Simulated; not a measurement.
# Rb2N: candidate structures, part 2 of 4

Aim: relax 2 candidate structures of Rb2N by the same steps and rank them by energy.

DFT PBE, scalar-relativistic, plane waves, PAW. The steps go on from the part before.

### Step 3. The relaxation (candidate A)


input.yaml reads:

```yaml
crystal:
  lattice:
    - [0.0, 3.5203593165, 3.5203593165]
    - [3.5203593165, 0.0, 3.5203593165]
    - [3.5203593165, 3.5203593165, 0.0]
  atoms:
    - { symbol: Rb, position: [0.25, 0.25, 0.25] }
    - { symbol: Rb, position: [0.75, 0.75, 0.75] }
    - { symbol: "N", position: [0.0, 0.0, 0.0], spin: 1.09 }
basis:
  ecutwfc: 420
kpoints:
  mp_grid: { grid: [12, 12, 12] }
hamiltonian:
  xc: pbe
scf:
  occupations: { method: gaussian, width: 0.1 }
output:
  forces: true
  stress: true
  eigenvalues: true
  populations: true
magnetization:
  spin_polarized: true
relax:
  adjacent_minimum: "off"
  f_tol: 0.01
  max_steps: 80
  cell: { stress_tol: 0.05 }
```

On the command line:

```bash
$ dft run input.yaml --threads 1 --pin off --max-ram 2560MiB --backend cpu --events-out ev --progress --plain --runs-dir out
```

The log of the run:

```text
Warning: RAYON_NUM_THREADS=1 ignored (pool sized by the plan → 1); use --threads N
Engine: dft, x86_64-unknown-linux-gnu
Pseudopotentials: kind: paw
Pseudopotential: Rb, paw, valence charge 9, recommended cutoff 420 eV (normal), Rb.paw
Pseudopotential: N, paw, valence charge 5, recommended cutoff 420 eV (normal), N.paw
Functional definition: PBE
  parameter kappa = 0.804
  parameter beta = 0.06672455060314922
  exchange = pbe_x(kappa = kappa, mu = beta*pi^2/3)
  correlation = pbe_c(beta = beta)
Crystal: 3 atoms, lattice volume = 87.255 Å³
Basis set: ecut = 420 eV, 1687 PW (Γ), exchange–correlation on 72×72×72 points (8 copies of the dense FFT grid, shifted against one another)
Bands: 17, of which v1, the nominal top of the filled ones, is band 12 counted from 1 (11 counted from 0)
Symmetry: 48 space group operations
Space group: Fm-3m (ITA 225), of the structure as read, at distance tolerance 4.4e-5 Å
Magnetic group: BNS 225.116 (UNI 1618), of the structure as read, at distance tolerance 4.4e-5 Å
k-points: 72 of 1728
Non-local potential: Rb, projectors of the file, l = 0: 3, l = 1: 2, l = 2: 2
Non-local potential: N, projectors of the file, l = 0: 2, l = 1: 2, l = 2: 1
PAW form: soft (Blöchl's): semilocal exchange-correlation on the pseudo side does not see the compensation charge
PAW one-centre angular grid: Rb, 110 points (default); XC on 64 Gauss nodes
PAW one-centre angular grid: N, 110 points (default); XC on 64 Gauss nodes
Initial density: superposition of atomic densities (chi_scale 0.1, normalization cell, long waves kept (reshape's long-wave potential 0.00 eV rms))
Starting moments: Σ|m| = 1.09 μB on 1 of 3 sites
Initial wavefunctions: pseudopotential atomic-orbital guess
Functional: x = pbe(κ = 0.804, μ = 0.2195149727645171), c = pbe(β = 0.06672455060314922)
SCF iter   1: F=—  HF=-6916.593827 eV  |F-HF|=—  |Δ(HF+E_count)|=         —  Δρ=2.00e-2 (↑2.00e-2 ↓1.53e-2)  dr2=1.00e0  dr2_m=5.13e-3  M=1.000 μB ∫|m|=1.164 μB  β_m=0.30  ethr=3.10e-3  ⟨swp⟩=6.6  Hψ=13779  notcnv=0
preconditioner: auto → Kerker (q_TF=auto, 2.185 Å⁻¹)  [metal: Δε(μ)=0.002 eV  Ē_g=12.774 eV  σ=0.100 eV  W_gap=0.01  n_scr=14 (ndim 8)  ℏωp=17.3 eV  f_vac=0.000  D(μ)=4.29/eV (n_scr^D=50)]
spin=Collinear: Kerker preconditioning applied to the charge; magnetization (m = ρ↑ − ρ↓) channel mixes plain (no charge-response kernel on spin).
SCF iter   2: F=—  HF=-6916.456399 eV  |F-HF|=—  |Δ(HF+E_count)|=   1.37e-1  Δρ=9.55e-3 (↑9.55e-3 ↓7.49e-3)  dr2=2.93e-1  dr2_m=1.25e-3  M=1.000 μB ∫|m|=1.149 μB  β_m=0.30  ethr=3.10e-3  ⟨swp⟩=2.0  Hψ=4025  notcnv=0  defer=60
SCF iter   3: F=—  HF=-6916.440860 eV  |F-HF|=—  |Δ(HF+E_count)|=   1.55e-2  Δρ=4.57e-3 (↑4.57e-3 ↓3.93e-3)  dr2=1.56e-1  dr2_m=3.50e-4  M=1.000 μB ∫|m|=1.142 μB  β_m=0.30  ethr=1.27e-3  ⟨swp⟩=2.0  Hψ=3116  notcnv=0  defer=115
SCF iter   4: F=—  HF=-6916.430776 eV  |F-HF|=—  |Δ(HF+E_count)|=   1.01e-2  Δρ=2.07e-3 (↑2.07e-3 ↓2.07e-3)  dr2=1.72e-2  dr2_m=2.13e-4  M=1.000 μB ∫|m|=1.151 μB  β_m=1.00  ethr=6.80e-4  ⟨swp⟩=3.0  Hψ=4583  notcnv=0  defer=122
SCF iter   5: F=—  HF=-6916.434365 eV  |F-HF|=—  |Δ(HF+E_count)|=   3.59e-3  Δρ=1.51e-3 (↑1.51e-3 ↓1.51e-3)  dr2=1.05e-2  dr2_m=2.18e-5  M=1.000 μB ∫|m|=1.161 μB  β_m=1.00  ethr=7.48e-5  ⟨swp⟩=1.5  Hψ=2391  notcnv=0  defer=122
SCF iter   6: F=—  HF=-6916.440923 eV  |F-HF|=—  |Δ(HF+E_count)|=   6.56e-3  Δρ=5.35e-4 (↑5.35e-4 ↓5.09e-4)  dr2=8.67e-4  dr2_m=1.99e-6  M=1.000 μB ∫|m|=1.160 μB  β_m=0.30  ethr=4.58e-5  ⟨swp⟩=3.0  Hψ=4383  notcnv=0  defer=122
SCF iter   7: F=—  HF=-6916.441730 eV  |F-HF|=—  |Δ(HF+E_count)|=   8.07e-4  Δρ=4.39e-4 (↑4.39e-4 ↓4.25e-4)  dr2=4.60e-4  dr2_m=6.75e-7  M=1.000 μB ∫|m|=1.158 μB  β_m=0.30  ethr=3.77e-6  ⟨swp⟩=1.8  Hψ=2509  notcnv=0  defer=122
Mixer restart at iter 7: flushing history
spin-set hold released at iteration 7 (site moments contracting): the magnetisation degrees of freedom join the quasi-Newton model from the next iteration; the mixer history was flushed
SCF iter   8: F=—  HF=-6916.442115 eV  |F-HF|=—  |Δ(HF+E_count)|=   3.85e-4  Δρ=3.38e-4 (↑3.38e-4 ↓3.33e-4)  dr2=3.11e-4  dr2_m=3.33e-7  M=1.000 μB ∫|m|=1.158 μB  β_m=0.65  ethr=2.00e-6  ⟨swp⟩=1.1  Hψ=2323  notcnv=0  defer=122
SCF iter   9: F=—  HF=-6916.442850 eV  |F-HF|=—  |Δ(HF+E_count)|=   7.35e-4  Δρ=9.45e-5 (↑7.32e-5 ↓9.45e-5)  dr2=4.64e-5  dr2_m=2.32e-7  M=1.000 μB ∫|m|=1.157 μB  β_m=0.82  ethr=1.35e-6  ⟨swp⟩=2.0  Hψ=3559  notcnv=0  defer=122
SCF iter  10: F=—  HF=-6916.442920 eV  |F-HF|=—  |Δ(HF+E_count)|=   7.00e-5  Δρ=6.30e-5 (↑6.30e-5 ↓5.12e-5)  dr2=2.08e-5  dr2_m=2.14e-7  M=1.000 μB ∫|m|=1.156 μB  β_m=0.91  ethr=2.02e-7  ⟨swp⟩=2.1  Hψ=3220  notcnv=0  defer=140
SCF iter  11: F=—  HF=-6916.442959 eV  |F-HF|=—  |Δ(HF+E_count)|=   3.98e-5  Δρ=3.45e-5 (↑2.52e-5 ↓3.45e-5)  dr2=8.19e-6  dr2_m=1.97e-8  M=1.000 μB ∫|m|=1.155 μB  β_m=0.96  ethr=9.05e-8  ⟨swp⟩=2.2  Hψ=3642  notcnv=0  defer=140
SCF iter  12: F=—  HF=-6916.442961 eV  |F-HF|=—  |Δ(HF+E_count)|=   1.34e-6  Δρ=1.24e-5 (↑9.65e-6 ↓1.24e-5)  dr2=1.27e-6  dr2_m=4.45e-9  M=1.000 μB ∫|m|=1.155 μB  β_m=0.98  ethr=3.56e-8  ⟨swp⟩=2.0  Hψ=2682  notcnv=0  defer=140
SCF iter  13: F=-6916.442961 eV  HF=-6916.442961 eV  |F-HF|=1.23e-8  |Δ(HF+E_count)|=   3.17e-7  Δρ=1.61e-6 (↑1.60e-6 ↓1.61e-6)  dr2=1.11e-8  dr2_m=1.08e-10  M=1.000 μB ∫|m|=1.154 μB  ethr=4.35e-10  ⟨swp⟩=8.9  Hψ=13338  notcnv=0
SCF 1 converged in 13 iterations: F = -6916.442961 eV  dr2 = 1.11e-8
relax step   1: F+E_penalty+E_count = -6916.44296115 eV  Δ(F+E_penalty+E_count) = +0.000e0 eV  max|allowed force component| = 2.776e-17 eV/Å  Δτ_max = 0.0000 Å  P = +0.957 GPa  Ω = 87.255 Å³  (13 SCF iters, dr2 threshold 1.00e-7 eV, accepted)
Crystal: 3 atoms, lattice volume = 90.654 Å³
Basis set: ecut = 420 eV, 1807 PW (Γ), exchange–correlation on 72×72×72 points (8 copies of the dense FFT grid, shifted against one another)
Initial density: handed on by an earlier stage of this run
Starting moments: Σ|m| = 1.09 μB on 1 of 3 sites; this step starts from the density that it was given
Initial wavefunctions: those handed on with the density
iter 1 solved again at ethr=7.88e-6 eV; its pass at ethr=3.10e-3 eV (dr2=1.81e-3 eV) is discarded
SCF iter   1: F=—  HF=-6916.452794 eV  |F-HF|=—  |Δ(HF+E_count)|=         —  Δρ=6.08e-4 (↑4.57e-4 ↓6.08e-4)  dr2=1.66e-3  dr2_m=1.38e-5  M=1.000 μB ∫|m|=1.164 μB  β_m=0.30  ethr=7.88e-6  ⟨swp⟩=2.0  Hψ=15564  notcnv=0
preconditioner: auto → Kerker (q_TF=auto, 2.171 Å⁻¹)  [metal: Δε(μ)=0.009 eV  Ē_g=12.661 eV  σ=0.100 eV  W_gap=0.05  n_scr=14 (ndim 8)  ℏωp=17.0 eV  f_vac=0.078  D(μ)=4.96/eV (n_scr^D=58)]
spin=Collinear: Kerker preconditioning applied to the charge; magnetization (m = ρ↑ − ρ↓) channel mixes plain (no charge-response kernel on spin).
SCF iter   2: F=—  HF=-6916.452651 eV  |F-HF|=—  |Δ(HF+E_count)|=   1.43e-4  Δρ=3.15e-4 (↑2.47e-4 ↓3.15e-4)  dr2=4.79e-4  dr2_m=1.09e-5  M=1.000 μB ∫|m|=1.164 μB  β_m=0.42  ethr=7.23e-6  ⟨swp⟩=1.8  Hψ=2626  notcnv=0
SCF iter   3: F=—  HF=-6916.452707 eV  |F-HF|=—  |Δ(HF+E_count)|=   5.62e-5  Δρ=1.76e-4 (↑1.76e-4 ↓1.63e-4)  dr2=1.85e-4  dr2_m=4.79e-6  M=1.000 μB ∫|m|=1.164 μB  β_m=0.52  ethr=2.08e-6  ⟨swp⟩=1.6  Hψ=2569  notcnv=0
SCF iter   4: F=—  HF=-6916.452803 eV  |F-HF|=—  |Δ(HF+E_count)|=   9.60e-5  Δρ=6.64e-5 (↑6.24e-5 ↓6.64e-5)  dr2=4.21e-5  dr2_m=3.81e-7  M=1.000 μB ∫|m|=1.167 μB  β_m=0.86  ethr=8.02e-7  ⟨swp⟩=2.1  Hψ=2848  notcnv=0
SCF iter   5: F=—  HF=-6916.452847 eV  |F-HF|=—  |Δ(HF+E_count)|=   4.37e-5  Δρ=1.64e-5 (↑1.55e-5 ↓1.64e-5)  dr2=1.32e-6  dr2_m=3.23e-9  M=1.000 μB ∫|m|=1.169 μB  β_m=0.93  ethr=1.83e-7  ⟨swp⟩=2.5  Hψ=3808  notcnv=0
SCF iter   6: F=-6916.452849 eV  HF=-6916.452848 eV  |F-HF|=2.77e-7  |Δ(HF+E_count)|=   1.73e-6  Δρ=6.63e-6 (↑6.39e-6 ↓6.63e-6)  dr2=2.36e-7  dr2_m=5.28e-10  M=1.000 μB ∫|m|=1.169 μB  ethr=1.30e-9  ⟨swp⟩=6.9  Hψ=12215  notcnv=0
SCF 2 converged in 6 iterations: F = -6916.452849 eV  dr2 = 2.36e-7
relax step   2: F+E_penalty+E_count = -6916.45284863 eV  Δ(F+E_penalty+E_count) = -9.887e-3 eV  max|allowed force component| = 1.742e-16 eV/Å  Δτ_max = 0.0000 Å  P = +0.200 GPa  Ω = 90.654 Å³  energy of the carried Pulay correction = -2.142e-3 eV  (6 SCF iters, dr2 threshold 3.00e-7 eV, accepted)
Crystal: 3 atoms, lattice volume = 91.598 Å³
iter 1 solved again at ethr=5.58e-7 eV; its pass at ethr=3.10e-3 eV (dr2=1.28e-4 eV) is discarded
SCF iter   1: F=—  HF=-6916.452889 eV  |F-HF|=—  |Δ(HF+E_count)|=         —  Δρ=1.59e-4 (↑1.13e-4 ↓1.59e-4)  dr2=1.09e-4  dr2_m=1.17e-6  M=1.000 μB ∫|m|=1.172 μB  β_m=0.30  ethr=5.58e-7  ⟨swp⟩=2.0  Hψ=15419  notcnv=0
preconditioner: auto → Kerker (q_TF=auto, 2.167 Å⁻¹)  [metal: Δε(μ)=0.010 eV  Ē_g=12.640 eV  σ=0.100 eV  W_gap=0.06  n_scr=14 (ndim 8)  ℏωp=16.9 eV  f_vac=0.076  D(μ)=5.03/eV (n_scr^D=58)]
spin=Collinear: Kerker preconditioning applied to the charge; magnetization (m = ρ↑ − ρ↓) channel mixes plain (no charge-response kernel on spin).
SCF iter   2: F=—  HF=-6916.452882 eV  |F-HF|=—  |Δ(HF+E_count)|=   6.59e-6  Δρ=8.45e-5 (↑6.68e-5 ↓8.45e-5)  dr2=3.48e-5  dr2_m=8.82e-7  M=1.000 μB ∫|m|=1.172 μB  β_m=0.43  ethr=4.75e-7  ⟨swp⟩=1.8  Hψ=2611  notcnv=0
SCF iter   3: F=—  HF=-6916.452885 eV  |F-HF|=—  |Δ(HF+E_count)|=   2.62e-6  Δρ=4.58e-5 (↑4.58e-5 ↓4.54e-5)  dr2=1.49e-5  dr2_m=3.64e-7  M=1.000 μB ∫|m|=1.172 μB  β_m=0.56  ethr=1.52e-7  ⟨swp⟩=1.5  Hψ=2535  notcnv=0
SCF iter   4: F=—  HF=-6916.452893 eV  |F-HF|=—  |Δ(HF+E_count)|=   8.57e-6  Δρ=1.75e-5 (↑1.60e-5 ↓1.75e-5)  dr2=2.95e-6  dr2_m=1.85e-8  M=1.000 μB ∫|m|=1.173 μB  β_m=0.86  ethr=6.48e-8  ⟨swp⟩=2.0  Hψ=2836  notcnv=0
SCF iter   5: F=-6916.452896 eV  HF=-6916.452896 eV  |F-HF|=8.87e-8  |Δ(HF+E_count)|=   3.03e-6  Δρ=4.32e-6 (↑4.32e-6 ↓4.18e-6)  dr2=7.63e-8  dr2_m=6.19e-10  M=1.000 μB ∫|m|=1.173 μB  ethr=4.36e-10  ⟨swp⟩=4.7  Hψ=13248  notcnv=0
SCF 3 converged in 5 iterations: F = -6916.452896 eV  dr2 = 7.63e-8
relax step   3: F+E_penalty+E_count = -6916.45289640 eV  Δ(F+E_penalty+E_count) = -4.776e-5 eV  max|allowed force component| = 1.634e-16 eV/Å  Δτ_max = 0.0000 Å  P = +0.014 GPa  Ω = 91.598 Å³  energy of the carried Pulay correction = -2.722e-3 eV  (5 SCF iters, dr2 threshold 1.00e-7 eV, accepted)
[... 12 lines left out ...]
relax step   4: F+E_penalty+E_count = -6916.45637927 eV  Δ(F+E_penalty+E_count) = -3.483e-3 eV  max|allowed force component| = 1.496e-16 eV/Å  Δτ_max = 0.0000 Å  P = +0.071 GPa  Ω = 91.598 Å³  stress off target by 7.05e-2 GPa  SCF on the basis re-selected at this cell (its energy is not comparable with the rows above)  (7 SCF iters)
[... 12 lines left out ...]
relax step   5: F+E_penalty+E_count = -6916.45624134 eV  Δ(F+E_penalty+E_count) = +1.379e-4 eV  max|allowed force component| = 1.881e-16 eV/Å  Δτ_max = 0.0000 Å  P = +0.005 GPa  Ω = 91.960 Å³  energy of the carried Pulay correction = -2.230e-4 eV  (6 SCF iters, dr2 threshold 1.24e-8 eV, accepted)
iter 1 solved again at ethr=4.40e-7 eV; its pass at ethr=3.10e-3 eV (dr2=1.01e-4 eV) is discarded
SCF iter   1: F=—  HF=-6916.456429 eV  |F-HF|=—  |Δ(HF+E_count)|=         —  Δρ=5.26e-6 (↑5.26e-6 ↓2.66e-6)  dr2=1.23e-8  dr2_m=1.56e-9  M=1.000 μB ∫|m|=1.175 μB  β_m=0.30  ethr=4.40e-7  ⟨swp⟩=3.7  Hψ=21688  notcnv=0
eigensolver tolerance schedule: the retry pair's looser diagonalisation over-reported the residual by 8255.76 of it (diagonalisation noise at an unbounded share of the residual, at the tolerance the schedule requests for it); recorded, not acted on — ethr = c·dr2/N_el stays at c = 1.0e-1
preconditioner: auto → Kerker (q_TF=auto, 2.166 Å⁻¹)  [metal: Δε(μ)=0.011 eV  Ē_g=12.631 eV  σ=0.100 eV  W_gap=0.06  n_scr=14 (ndim 8)  ℏωp=16.9 eV  f_vac=0.074  D(μ)=5.06/eV (n_scr^D=58)]
spin=Collinear: Kerker preconditioning applied to the charge; magnetization (m = ρ↑ − ρ↓) channel mixes plain (no charge-response kernel on spin).
SCF iter   2: F=—  HF=-6916.456429 eV  |F-HF|=—  |Δ(HF+E_count)|=   1.93e-7  Δρ=3.63e-6 (↑3.63e-6 ↓1.84e-6)  dr2=4.61e-9  dr2_m=7.42e-10  M=1.000 μB ∫|m|=1.175 μB  β_m=0.51  ethr=5.33e-11  ⟨swp⟩=3.1  Hψ=5486  notcnv=0
SCF iter   3: F=—  HF=-6916.456429 eV  |F-HF|=—  |Δ(HF+E_count)|=   2.62e-8  Δρ=1.11e-6 (↑1.11e-6 ↓6.54e-7)  dr2=1.03e-9  dr2_m=6.54e-11  M=1.000 μB ∫|m|=1.175 μB  β_m=0.66  ethr=2.01e-11  ⟨swp⟩=2.0  Hψ=3755  notcnv=0
SCF iter   4: F=—  HF=-6916.456429 eV  |F-HF|=—  |Δ(HF+E_count)|=   3.52e-9  Δρ=1.76e-7 (↑1.60e-7 ↓1.76e-7)  dr2=2.51e-10  dr2_m=2.33e-12  M=1.000 μB ∫|m|=1.175 μB  β_m=0.83  ethr=4.47e-12  ⟨swp⟩=2.0  Hψ=3760  notcnv=0
SCF iter   5: F=—  HF=-6916.456429 eV  |F-HF|=—  |Δ(HF+E_count)|=  3.96e-10  Δρ=1.22e-7 (↑7.98e-8 ↓1.22e-7)  dr2=9.30e-11  dr2_m=6.38e-13  M=1.000 μB ∫|m|=1.175 μB  β_m=0.90  ethr=1.09e-12  ⟨swp⟩=2.3  Hψ=3691  notcnv=0
SCF iter   6: F=-6916.456429 eV  HF=-6916.456429 eV  |F-HF|=1.82e-12  |Δ(HF+E_count)|=  5.09e-11  Δρ=4.03e-8 (↑3.24e-8 ↓4.03e-8)  dr2=1.05e-11  dr2_m=8.51e-14  M=1.000 μB ∫|m|=1.175 μB  ethr=1.00e-12  ⟨swp⟩=4.4  Hψ=10998  notcnv=0
SCF 6 converged in 6 iterations: F = -6916.456429 eV  dr2 = 1.05e-11
relax step   6: F+E_penalty+E_count = -6916.45642862 eV  Δ(F+E_penalty+E_count) = -1.873e-4 eV  max|allowed force component| = 1.665e-16 eV/Å  Δτ_max = 0.0000 Å  P = +0.007 GPa  Ω = 91.960 Å³  stress off target by 6.59e-3 GPa  SCF on the basis re-selected at this cell (its energy is not comparable with the rows above)  (6 SCF iters)
basis re-selected at this cell: Δ(F+E_penalty+E_count) = -1.873e-4 eV, ΔP = +0.002 GPa vs the last step (what re-selecting the basis moved, of the pressure what is left beyond the Pulay correction that the steps carried, after the strain that the cell walked since its last selection, with what the two solves' SCF thresholds leave and, on support functions, any second-order correction that the steps lacked; it is no measure of the basis error at this ecutwfc). This SCF's stress stands 6.59e-3 GPa from its target on what of the cell is left free (relax.cell.stress_tol is 5.00e-2 GPa) and its largest allowed force component is 1.67e-16 eV/Å (relax.f_tol is 1.00e-2 eV/Å): within both
SCF converged after 6 iterations
Magnetization: 1.0000 μB (12.0000 up, 11.0000 down)
Absolute magnetization: 1.1738 μB (∫|ρ↑−ρ↓|, with the PAW one-centre terms)
Spin contamination: 0.0344 ħ² per cell (⟨S²⟩ above its minimum at these occupations)
Per-site moments (μB) at R_I (Å): [(0.0026574891888556597, 1.2798076136102237), (0.002657489188855962, 1.279807613610223), (1.0073598166179971, 1.279807613610223)]
Free energy (F): -6916.456429 eV
Harris-Foulkes:  -6916.456429 eV  (|F-HF|=1.82e-12)
Internal energy: -6916.431153 eV  (E = F + TS)
E sigma→0 (E₀):  -6916.443791 eV
Entropy (-TS):   -0.025275 eV (-8.425 meV/atom)
Fermi energy:    5.312237 eV
--- Per-component energies (eV) ---
  E_band       = -153.986667
  E_kinetic    = 509.995922
  E_local      = -1289.534189  (includes V_loc(G=0)·N_el)
  E_nonlocal   = 392.998428
  E_hartree    = 336.572012
  E_xc         = -320.429430
  E_vxc        = -349.017660  (∫ρ·V_xc dr)
  E_paw        = -5362.063763  (= ΣΔE_a)
  E_vpaw       = -91.573310  (= ΣTr[D̂ρ^β])
  E_aug_tail   = 0.000083  (compensation charges beyond the density's cutoff)
  E_ewald      = -1183.970216
  E_smearing   = -0.025275  (= −TS)
  E_closure    = -0.000000  (closes the sum)
  Σ components = -6916.456429   (vs F -6916.456429, Δ=0.00e0)
--- Forces (eV/Å), atoms counted from 1 ---
  atom   1  Rb     0.00000000     0.00000000     0.00000000
  atom   2  Rb    -0.00000000    -0.00000000    -0.00000000
  atom   3  N      0.00000000     0.00000000     0.00000000
  max |Σ_I F_I| component: 1.85e-17 eV/Å
--- Stress (GPa, compression-positive) ---
        0.006590       0.000000       0.000000
        0.000000       0.006590       0.000000
        0.000000       0.000000       0.006590
  P = ⅓ Tr σ = 0.0066 GPa (0.066 kbar)
--- Band table (eV; the first three rows and the last of 144) ---
  k-point 0 ↑: bands = ["-22.3052", "-22.0367", "-6.7054", "-6.6099", "-6.6099", "-6.6099", "-5.9446", "-5.9446", "-5.9446", "3.9452", "3.9452", "3.9452", "5.8533", "8.9845", "8.9845", "10.3482", "10.3482"]
  k-point 1 ↑: bands = ["-22.3004", "-22.0410", "-6.7618", "-6.6018", "-6.6011", "-6.6011", "-5.9588", "-5.9588", "-5.9015", "3.9135", "3.9634", "3.9634", "6.0219", "9.0304", "9.0304", "10.2238", "10.4040"]
  k-point 2 ↑: bands = ["-22.2864", "-22.0539", "-6.8984", "-6.5747", "-6.5747", "-6.5673", "-5.9996", "-5.9996", "-5.8142", "3.8708", "4.0139", "4.0139", "6.4469", "9.1656", "9.1656", "9.9480", "10.5663"]
  k-point 71 ↓: bands = ["-22.1636", "-22.1636", "-7.2004", "-6.8889", "-6.3423", "-6.3423", "-5.7912", "-5.7903", "-4.8490", "5.1091", "5.1091", "5.5597", "7.2029", "9.6647", "9.6647", "10.6820", "11.2227"]
--- Relaxed structure (4 steps of the walk, 4 accepted, 2 SCFs on fresh bases) ---
  F+E_penalty+E_count = -6916.45642862 eV   max|allowed force component| = 1.665e-16 eV/Å   (the final SCF, on the basis selected at the relaxed cell)
  cell:  # Å, volume = 91.9603 Å³
    - [4.967987732073199e-34, 3.582532219291128, 3.582532219291128]
    - [3.582532219291128, 7.961518801399359e-35, 3.582532219291128]
    - [3.582532219291128, 3.582532219291128, 3.7259907990549004e-34]
  atoms:
    - { symbol: Rb, position: [0.25, 0.25, 0.25] }
    - { symbol: Rb, position: [0.7500000000000001, 0.7500000000000001, 0.7500000000000001] }
    - { symbol: N, position: [-5.394849635036844e-34, 4.832569532230187e-34, 5.774768623419721e-34] }
--- Löwdin populations: 3 sites ---
  site symbol       q [e]    m [muB]
     0     Rb      8.2910    -0.0539
     1     Rb      8.2910    -0.0539
     2      N      6.1570     1.1282
  spilling = 0.011347 (of n_electrons = 23.000000)
```

Wall time 27 s (1 thread of AMD EPYC 9R45 (Zen 5), shared host); peak memory 0.55 GiB.

The steps of the relaxation:

| step | energy from step 1 (eV/cell) | largest force component (eV/Å) | pressure (GPa) | volume (Å³) |
| --- | --- | --- | --- | --- |
| 1 | 0.0000 | 0.0000 | 0.96 | 87.26 |
| 2 | -0.0099 | 0.0000 | 0.20 | 90.65 |
| 3 | -0.0099 | 0.0000 | 0.01 | 91.60 |
| 4 | -0.0134 | 0.0000 | 0.07 | 91.60 |
| 5 | -0.0133 | 0.0000 | 0.01 | 91.96 |
| 6 | -0.0135 | 0.0000 | 0.01 | 91.96 |

Step 1 is the start. Steps 4, 6 each repeat the geometry before them on a plane-wave basis chosen anew, so the energy can jump there without any move.

Lengths and angles in the start's conventional setting:

|  | before | after | change |
| --- | --- | --- | --- |
| a (Å) | 7.041 | 7.165 | +1.8 % |
| b (Å) | 7.041 | 7.165 | +1.8 % |
| c (Å) | 7.041 | 7.165 | +1.8 % |
| volume (Å³/atom) | 29.09 | 30.65 | +5.4 % |
| shortest distance (Å) | 3.049 | 3.103 | +1.8 % |
| space group (0.01 Å) | Fm-3m | Fm-3m | same |

The run keeps the 48 symmetry operations of the start, so it could not have lowered the symmetry.

Site by site:

```
atom  moment in the atom's sphere (μB)  Löwdin electrons
 Rb1                              0.00              8.29
 Rb2                              0.00              8.29
  N3                              1.01              6.16
```

The Löwdin counts miss 0.26 of the 23 electrons, which the atomic orbitals do not span, so they are no charges.

### Step 4. Candidate B: ZrH2 type (I4/mmm, No. 139)

It takes space group I4/mmm (No. 139, tetragonal). The conventional cell has a = 5.155 Å, b = 5.155 Å, c = 6.515 Å, α = 90.00°, β = 90.00°, γ = 90.00°. Rb (site symmetry -4m2) has 4 N at 3.05 Å and 2 Rb at 3.26 Å as nearest neighbours. Around N (site symmetry 4/mmm) lie 8 Rb at 3.05 Å.

```
Rb N
1.0
    -2.57732    2.57732    3.25752
     2.57732   -2.57732    3.25752
     2.57732    2.57732   -3.25752
Rb N
2 1
Direct
  0.75000 0.25000 0.50000
  0.25000 0.75000 0.50000
  0.00000 0.00000 0.00000
```

(Part 2 of 4 ends here.)
